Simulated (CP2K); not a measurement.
**UPBE/DZVP-MOLOPT-SR-GTH (core potential) run of C2H5FNSi (SMILES C=C[Si](N)F)**

What is the energy change on altering one bond length of C2H5FNSi at UPBE/DZVP-MOLOPT-SR-GTH (core potential)? 

Program for the calculation: CP2K 2026.2.

1 further run of the same task is left out (set aside as unsound or not needed).

### 1 The structure to begin with

C2H5FNSi has 10 atoms, charge 0, and is taken as a doublet. As SMILES, `C=C[Si](N)F`. The shape is that of a PBE0-D4/def2-TZVP optimisation. This is one conformer, not always the lowest.

Bond lengths: C1–C2 1.333 Å, C2–Si3 1.847 Å, Si3–N4 1.701 Å, Si3–F5 1.613 Å, C1–H6 1.086 Å, C1–H7 1.086 Å, C2–H8 1.088 Å, N4–H9 1.005 Å, N4–H10 1.009 Å. Some angles: C1–C2–Si3 123.0°, C2–Si3–N4 109.0°, C2–Si3–F5 107.0°, N4–Si3–F5 114.5°, C1–C2–H8 118.8°, Si3–C2–H8 118.1°, C2–C1–H6 122.1°, C2–C1–H7 121.6°, Si3–N4–H9 122.4°, Si3–N4–H10 121.7°.

### 2 A single-point energy at UPBE/DZVP-MOLOPT-SR-GTH (core potential)

Input file calc.inp:

```
&GLOBAL
    PROJECT_NAME calc
    RUN_TYPE ENERGY
    PRINT_LEVEL MEDIUM
&END
&FORCE_EVAL
    METHOD QUICKSTEP
    &DFT
        BASIS_SET_FILE_NAME BASIS_MOLOPT
        POTENTIAL_FILE_NAME GTH_POTENTIALS
        MULTIPLICITY 2
        LSD T
        &QS
            METHOD GPW
            EPS_DEFAULT 1.0E-10
        &END
        &MGRID
            CUTOFF 400
            REL_CUTOFF 50
            NGRIDS 4
        &END
        # cluster boundary conditions
        &POISSON
            PERIODIC NONE
            POISSON_SOLVER MULTIPOLE
        &END
        # self-consistent field
        &SCF
            SCF_GUESS ATOMIC
            EPS_SCF 1.0E-05
            MAX_SCF 40
            &OT
                MINIMIZER DIIS
                PRECONDITIONER FULL_ALL
            &END
            &OUTER_SCF
                EPS_SCF 1.0E-05
                MAX_SCF 2
            &END
        &END
        # functional
        &XC
            &XC_FUNCTIONAL PBE
            &END
        &END
        &PRINT
            &MOMENTS
                PERIODIC F
                REFERENCE COM
                MAX_MOMENT 1
            &END
            &MO_CUBES
                NLUMO 2
                NHOMO -1
                WRITE_CUBE F
            &END
            &HIRSHFELD OFF
            &END
        &END
    &END
    &SUBSYS
        &CELL
            ABC 10.5 11.3 10.4
            PERIODIC NONE
        &END
        &COORD
            C      4.259650     7.205650     4.060200
            C      4.323750     5.874050     4.085100
            Si     5.663950     4.947850     4.955900
            N      6.158250     5.837450     6.318800
            F      5.084650     3.480150     5.288400
            H      3.485450     7.736050     3.513000
            H      4.984050     7.819850     4.587500
            H      3.589650     5.302950     3.519900
            H      7.014550     5.641950     6.808200
            H      5.498850     6.347350     6.887000
        &END
        &KIND C
            BASIS_SET DZVP-MOLOPT-SR-GTH-q4
            POTENTIAL GTH-PBE-q4
        &END
        &KIND Si
            BASIS_SET DZVP-MOLOPT-SR-GTH-q4
            POTENTIAL GTH-PBE-q4
        &END
        &KIND N
            BASIS_SET DZVP-MOLOPT-SR-GTH-q5
            POTENTIAL GTH-PBE-q5
        &END
        &KIND F
            BASIS_SET DZVP-MOLOPT-SR-GTH-q7
            POTENTIAL GTH-PBE-q7
        &END
        &KIND H
            BASIS_SET DZVP-MOLOPT-SR-GTH-q1
            POTENTIAL GTH-PBE-q1
        &END
    &END
&END
```

Run with:

```console
$ OMP_NUM_THREADS=1 cp2k.psmp calc.inp > calc.out
```

Standard output:

```text
CP2K| version string:                                       CP2K version 2026.2
 CP2K| Input file name                                                  calc.inp

 GLOBAL| Basis set file name                                        BASIS_MOLOPT
 GLOBAL| Potential file name                                      GTH_POTENTIALS
 GLOBAL| Coordinate file name                                      __STD_INPUT__
 GLOBAL| Method name                                                        CP2K
 GLOBAL| Project name                                                       calc
 GLOBAL| Run type                                                         ENERGY
 GLOBAL| FFT library                                                       FFTW3
 GLOBAL| Diagonalization library                                       ScaLAPACK
 GLOBAL| Global print level                                               MEDIUM
 GLOBAL| Total number of message passing processes                             1
 GLOBAL| Number of threads for this process                                    1
 GLOBAL| CPU model name                                                  UNKNOWN

 CELL| Volume [angstrom^3]:                                          1233.960000
 CELL| Vector a [angstrom]:      10.500     0.000     0.000   |a| =    10.500000
 CELL| Vector b [angstrom]:       0.000    11.300     0.000   |b| =    11.300000
 CELL| Vector c [angstrom]:       0.000     0.000    10.400   |c| =    10.400000
 CELL| Angle (b,c), alpha [degree]:                                    90.000000
 CELL| Angle (a,c), beta  [degree]:                                    90.000000
 CELL| Angle (a,b), gamma [degree]:                                    90.000000
 CELL| Numerically orthorhombic:                                             YES
 CELL| Periodicity                                                          NONE

 GENERATE|  Preliminary Number of Bonds generated:                             0
 GENERATE|  Achieved consistency in connectivity generation.

 PW_GRID| Information for grid number                                          1
 PW_GRID| Cutoff [a.u.]                                                     24.9
 PW_GRID| spherical cutoff:                                                   NO
 PW_GRID|   Bounds   1              0      49                Points:          50
 PW_GRID|   Bounds   2              0      49                Points:          50
 PW_GRID|   Bounds   3              0      49                Points:          50
 PW_GRID| Volume element (a.u.^3)  0.6662E-01     Volume (a.u.^3)      8327.1749
 PW_GRID| Grid span                                                    HALFSPACE

 DFT| Spin unrestricted (spin-polarized) Kohn-Sham calculation               UKS
 DFT| Multiplicity                                                             2
 DFT| Number of spin states                                                    2
 DFT| Charge                                                                   0
 DFT| Self-interaction correction (SIC)                                       NO
 DFT| Cutoffs: density                                              1.000000E-10
 DFT|          gradient                                             1.000000E-10
 DFT|          tau                                                  1.000000E-10
 DFT|          cutoff_smoothing_range                               0.000000E+00
 DFT| XC density smoothing                                                  NONE
 DFT| XC derivatives                                                          PW

 FUNCTIONAL| PBE:

 QS| Method:                                                                 GPW
 QS| Density plane wave grid type                        NON-SPHERICAL FULLSPACE
 QS| Number of grid levels:                                                    4
 QS| Density cutoff [a.u.]:                                                200.0
 QS| Multi grid cutoff [a.u.]: 1) grid level                               200.0
 QS|                           2) grid level                                66.7
 QS|                           3) grid level                                22.2
 QS|                           4) grid level                                 7.4
 QS| Grid level progression factor:                                          3.0
 QS| Relative density cutoff [a.u.]:                                        25.0
 QS| Interaction thresholds: eps_pgf_orb:                                1.0E-05
 QS|                         eps_filter_matrix:                          0.0E+00
 QS|                         eps_core_charge:                            1.0E-12
 QS|                         eps_rho_gspace:                             1.0E-10
 QS|                         eps_rho_rspace:                             1.0E-10
 QS|                         eps_gvg_rspace:                             1.0E-05
 QS|                         eps_ppl:                                    1.0E-02
 QS|                         eps_ppnl:                                   1.0E-07

 ATOMIC KIND INFORMATION

  1. Atomic kind: C                                     Number of atoms:       2

     Orbital Basis Set                                     DZVP-MOLOPT-SR-GTH-q4

       Number of orbital shell sets:                                           1
       Number of orbital shells:                                               5
       Number of primitive Cartesian functions:                                5
[... 193 lines left out ...]
  Step     Update method      Time    Convergence         Total energy    Change
[... 1 line left out ...]
  Decoupling Energy:                                               0.0271503597
[... 1 line left out ...]
  Decoupling Energy:                                               0.0190798980
[... 1 line left out ...]
  Decoupling Energy:                                               0.0000852192
[... 1 line left out ...]
  Decoupling Energy:                                               0.0012254940
[... 1 line left out ...]
  Decoupling Energy:                                               0.0004924877
[... 1 line left out ...]
  Decoupling Energy:                                               0.0002814579
[... 1 line left out ...]
  Decoupling Energy:                                               0.0002169743
[... 1 line left out ...]
  Decoupling Energy:                                               0.0001699610
[... 1 line left out ...]
  Decoupling Energy:                                               0.0001103148
[... 1 line left out ...]
  Decoupling Energy:                                               0.0001237038
[... 1 line left out ...]
  Decoupling Energy:                                               0.0001057666
[... 1 line left out ...]
  Decoupling Energy:                                               0.0000944239
[... 1 line left out ...]
  Decoupling Energy:                                               0.0000898547
[... 1 line left out ...]
  Decoupling Energy:                                               0.0000848566
[... 1 line left out ...]
  Decoupling Energy:                                               0.0000831884
[... 1 line left out ...]
  Decoupling Energy:                                               0.0000810161
[... 1 line left out ...]
  Decoupling Energy:                                               0.0000807334
[... 1 line left out ...]
  Decoupling Energy:                                               0.0000797837
[... 1 line left out ...]
  Decoupling Energy:                                               0.0000795032
[... 1 line left out ...]
  Decoupling Energy:                                               0.0000793015
[... 1 line left out ...]
  Decoupling Energy:                                               0.0000791622
[... 1 line left out ...]
  Decoupling Energy:                                               0.0000791196
[... 1 line left out ...]
  Decoupling Energy:                                               0.0000791189
[... 1 line left out ...]
  Decoupling Energy:                                               0.0000791161
[... 1 line left out ...]
  Decoupling Energy:                                               0.0000791867
[... 1 line left out ...]
  Decoupling Energy:                                               0.0000792171
[... 1 line left out ...]
  Decoupling Energy:                                               0.0000792369
[... 1 line left out ...]
  Decoupling Energy:                                               0.0000792695
    28 OT DIIS     0.15E+00    2.8     0.00001807       -52.4679164160 -6.23E-07
  Decoupling Energy:                                               0.0000792489
    29 OT DIIS     0.15E+00    2.8     0.00001401       -52.4679167698 -3.54E-07
  Decoupling Energy:                                               0.0000792621
    30 OT DIIS     0.15E+00    2.8     0.00001086       -52.4679169605 -1.91E-07
  Decoupling Energy:                                               0.0000792633
    31 OT DIIS     0.15E+00    2.8     0.00000807       -52.4679170701 -1.10E-07

  *** SCF run converged in    31 steps ***

  Electronic density on regular grids:        -29.0000001502       -0.0000001502
  Core density on regular grids:               28.9999999980       -0.0000000020
  Total charge density on r-space grids:       -0.0000001523
  Total charge density g-space grids:          -0.0000001523

  Overlap energy of the core charge distribution:               0.00000214623900
  Self energy of the core charge distribution:               -133.14342963812663
  Core Hamiltonian energy:                                     38.72190473205272
  Hartree energy:                                              55.68255843299818
  Exchange-correlation energy:                                -13.72895274324734

  Total energy:                                               -52.46791707008406

  outer SCF iter =    1 RMS gradient =   0.81E-05 energy =        -52.4679170701
  outer SCF loop converged in   1 iterations or   31 steps

  Integrated spin density:                                          0.9999999980
  Integrated absolute spin density:                                 1.0711300731
  Ideal and single determinant S**2 :                    0.750000       0.753693

 !-----------------------------------------------------------------------------!
                     Mulliken Population Analysis

 #  Atom  Element  Kind  Atomic population (alpha,beta) Net charge  Spin moment
       1     C        1         2.105482     1.994935    -0.100417     0.110546
       2     C        1         2.066537     2.073311    -0.139848    -0.006774
       3     Si       2         2.209637     1.370928     0.419434     0.838709
[... 6 lines of this table left out ...]
      10     H        5         0.451835     0.434477     0.113688     0.017358
 # Total charge and spin       15.000000    14.000000     0.000000     1.000000

 !-----------------------------------------------------------------------------!

 ELECTRIC/MAGNETIC MOMENTS
  Reference Point [Bohr]              9.84760670      9.99971902      9.46444549
  Charges
    Electronic=    -29.00000000    Core=    29.00000000    Total=     0.00000000
  Dipoles are based on the traditional operator.
  Dipole moment [Debye]
    X=  0.2411060E+00 Y=  0.1860607E+01 Z=  0.7773743E+00  Total=      2.0308380

  Eigenvalues of the occupied subspace spin            1
 ---------------------------------------------
      -1.07447431     -0.78671107     -0.69703736     -0.53193211
      -0.47811440     -0.45994872     -0.42153514     -0.40126625
      -0.38259988     -0.36820753     -0.34778137     -0.29447433
      -0.26347528     -0.24314157     -0.16836558
 Fermi Energy [eV] :   -4.581460

  Eigenvalues of the occupied subspace spin            2
 ---------------------------------------------
      -1.07026678     -0.78445964     -0.69434441     -0.52737788
      -0.47141072     -0.45626319     -0.41830458     -0.39806183
      -0.37938995     -0.36021019     -0.34610499     -0.28809442
      -0.25800276     -0.24130624
 Fermi Energy [eV] :   -6.566277

  Using OT eigensolver for additional unoccupied orbitals spin            1
  Lowest Eigenvalues of the unoccupied subspace spin            1
 -----------------------------------------------------
 OT| Eigensolver reached convergence in 173 iterations
      -0.05161960      0.03711991

  Using OT eigensolver for additional unoccupied orbitals spin            2
  Lowest Eigenvalues of the unoccupied subspace spin            2
 -----------------------------------------------------
 OT| Eigensolver reached convergence in 129 iterations
      -0.09419712     -0.03077713

 HOMO - LUMO gap [eV] :    3.176820
 HOMO - LUMO gap [eV] :    4.003043

 ENERGY| Total FORCE_EVAL ( QS ) energy [hartree]            -52.467917070084063

 MEMORY| Estimated peak process memory [MiB]                                1096

 -------------------------------------------------------------------------------
 ----                             MULTIGRID INFO                            ----
 -------------------------------------------------------------------------------
 count for grid        1:          25261          cutoff [a.u.]          200.00
 count for grid        2:          13811          cutoff [a.u.]           66.67
 count for grid        3:           9067          cutoff [a.u.]           22.22
 count for grid        4:           1791          cutoff [a.u.]            7.41
 total gridlevel count  :          49930

 -------------------------------------------------------------------------------
 -                                                                             -
 -                                T I M I N G                                  -
 -                                                                             -
 -------------------------------------------------------------------------------
 SUBROUTINE                       CALLS  ASD         SELF TIME        TOTAL TIME
                                MAXIMUM       AVERAGE  MAXIMUM  AVERAGE  MAXIMUM
 CP2K                                 1  1.0    0.138    0.138   88.788   88.788
 qs_energies                          1  2.0    0.000    0.000   88.171   88.171
 scf_env_do_scf                       1  3.0    0.000    0.000   86.202   86.202
 scf_env_do_scf_inner_loop           31  4.0    0.002    0.002   83.718   83.718
 qs_ks_update_qs_env                 32  5.0    0.000    0.000   71.623   71.623
 rebuild_ks_matrix                   31  6.0    0.000    0.000   71.620   71.620
 qs_ks_build_kohn_sham_matrix        31  7.0    0.004    0.004   71.620   71.620
 qs_vxc_create                       31  8.0    0.001    0.001   57.078   57.078
 xc_vxc_pw_create                    31  9.0    0.628    0.628   57.077   57.077
 fft_wrap_pw1pw2                   1034 10.4    0.017    0.017   56.037   56.037
 fft_wrap_pw1pw2_200                656 11.9    6.260    6.260   54.345   54.345
 xc_pw_derive                       372 11.0    0.003    0.003   33.037   33.037
 xc_rho_set_and_dset_create          31 10.0    0.654    0.654   32.281   32.281
 fft3d_s                           1035 12.4   30.934   30.934   30.942   30.942
 xc_pw_divergence                    62 10.0    0.002    0.002   23.766   23.766
 -------------------------------------------------------------------------------

 -------------------------------------------------------------------------------
```

Run time: 89 s. Hardware: 1 thread of Arm Neoverse V1, shared host; peak memory 1.1 GiB.

[end of part 1 of 2]
